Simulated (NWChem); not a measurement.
# C3H8O2; SMILES COCCO

```xyz
13

C      0.2118     2.3506    -0.0224
O     -0.4749     1.1405     0.0212
C      0.3530     0.0213    -0.0353
C     -0.5091    -1.2277    -0.0076
O      0.2574    -2.3972    -0.0786
H      0.7994     2.4627    -0.9556
H      0.9100     2.4642     0.8315
H     -0.5273     3.1630     0.0231
H      0.9741     0.0166    -0.9552
H      1.0606     0.0057     0.8247
H     -1.1753    -1.2192    -0.8839
H     -1.1604    -1.1930     0.8877
H      0.7490    -2.4852     0.7442
```
Atoms are numbered in this order, from 1.

Computed with NWChem. Pople sets run with spherical d functions. Structure relaxed at the PBE0/def2-SVP level. No frequency run checked for a minimum. B3LYP is NWChem's, with the RPA form of VWN correlation. Atomic charges in e: unrestrained fits to the electrostatic potential beside Mulliken populations; buried atoms are poorly determined by the fit.

For level Hartree-Fock/6-31G*:

```
Property     Value
-----------  -----
Mulliken C1  -0.15
Mulliken O2  -0.64
Mulliken C3   0.02
Mulliken C4   0.01
Mulliken O5  -0.77
```

Problem. Estimate the same quantities for level B3LYP/def2-SVP.

Solution. The Mulliken C1 is 0.19 and the Mulliken O2 comes out as -0.38. The Mulliken C3 is 0.17 and the Mulliken C4 is 0.20. The Mulliken O5 is -0.31.
